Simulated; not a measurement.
# Li7Ca4Si4: the cost of one run

Program: an electronic-structure code. Level of theory: DFT PBE+D3(BJ), plane waves, PAW, scalar-relativistic, no spin polarisation. These are calculated values, not measurements.

## (1) The structure to begin with

The cell holds 15 atoms (Ca4Li7Si4): a = 6.671 Å, b = 6.671 Å, c = 6.671 Å, α = 90.00°, β = 90.00°, γ = 90.00°.

Coordinates:

```xyz
15
Lattice="6.6710 0.0000 0.0000 0.0000 6.6710 0.0000 0.0000 0.0000 6.6710" Properties=species:S:1:pos:R:3 pbc="T T T"
Li    1.6678    1.6678    1.6678
Li    5.0033    5.0033    5.0033
Ca    3.3355    3.3355    3.3355
Si    0.0000    0.0000    0.0000
Li    1.6678    1.6678    5.0033
Ca    0.0000    0.0000    3.3355
Si    3.3355    3.3355    0.0000
Li    5.0033    1.6678    5.0033
Li    1.6678    5.0033    1.6678
Ca    0.0000    3.3355    0.0000
Si    3.3355    0.0000    3.3355
Li    1.6678    5.0033    5.0033
Li    5.0033    1.6678    1.6678
Ca    3.3355    0.0000    0.0000
Si    0.0000    3.3355    3.3355
```

## (2) Run 1

400 steps of 1 fs under a Nosé-Hoover thermostat at 1500 K.

Contents of input.yaml:

```yaml
crystal:
  lattice:
    - [6.671036, 0.0, 0.0]
    - [0.0, 6.671036, 0.0]
    - [0.0, 0.0, 6.671036]
  atoms:
    - { symbol: Li, position: [0.25, 0.25, 0.25] }
    - { symbol: Li, position: [0.75, 0.75, 0.75] }
    - { symbol: Ca, position: [0.5, 0.5, 0.5] }
    - { symbol: Si, position: [0.0, 0.0, 0.0] }
    - { symbol: Li, position: [0.25, 0.25, 0.75] }
    - { symbol: Ca, position: [0.0, 0.0, 0.5] }
    - { symbol: Si, position: [0.5, 0.5, 0.0] }
    - { symbol: Li, position: [0.75, 0.25, 0.75] }
    - { symbol: Li, position: [0.25, 0.75, 0.25] }
    - { symbol: Ca, position: [0.0, 0.5, 0.0] }
    - { symbol: Si, position: [0.5, 0.0, 0.5] }
    - { symbol: Li, position: [0.25, 0.75, 0.75] }
    - { symbol: Li, position: [0.75, 0.25, 0.25] }
    - { symbol: Ca, position: [0.5, 0.0, 0.0] }
    - { symbol: Si, position: [0.0, 0.5, 0.5] }
basis:
  ecutwfc: 420.0
kpoints:
  mp_grid: { grid: [1, 1, 1] }
hamiltonian:
  xc: pbe
  dispersion: d3bj
scf:
  occupations: { method: fermi_dirac, width: 0.05 }
  lower_state_search: "off"
md:
  timestep: 1
  n_steps: 400
  ensemble: nvt_nose_hoover
  temperature: 1500.0
  initial_velocities: maxwell_boltzmann
  seed: 726172
  nose_hoover: { tau: 50.0, chain_length: 3 }
```

Command:

```console
> dft run input.yaml --threads 1 --pin off --max-ram 3072MiB --backend cpu --events-out ev --progress --plain --runs-dir out
```

**Question.** How long does this run take on 1 thread of Arm Neoverse V2, shared host, and how much memory does it need?

About 5.1 min, with a peak of 0.4 GiB.
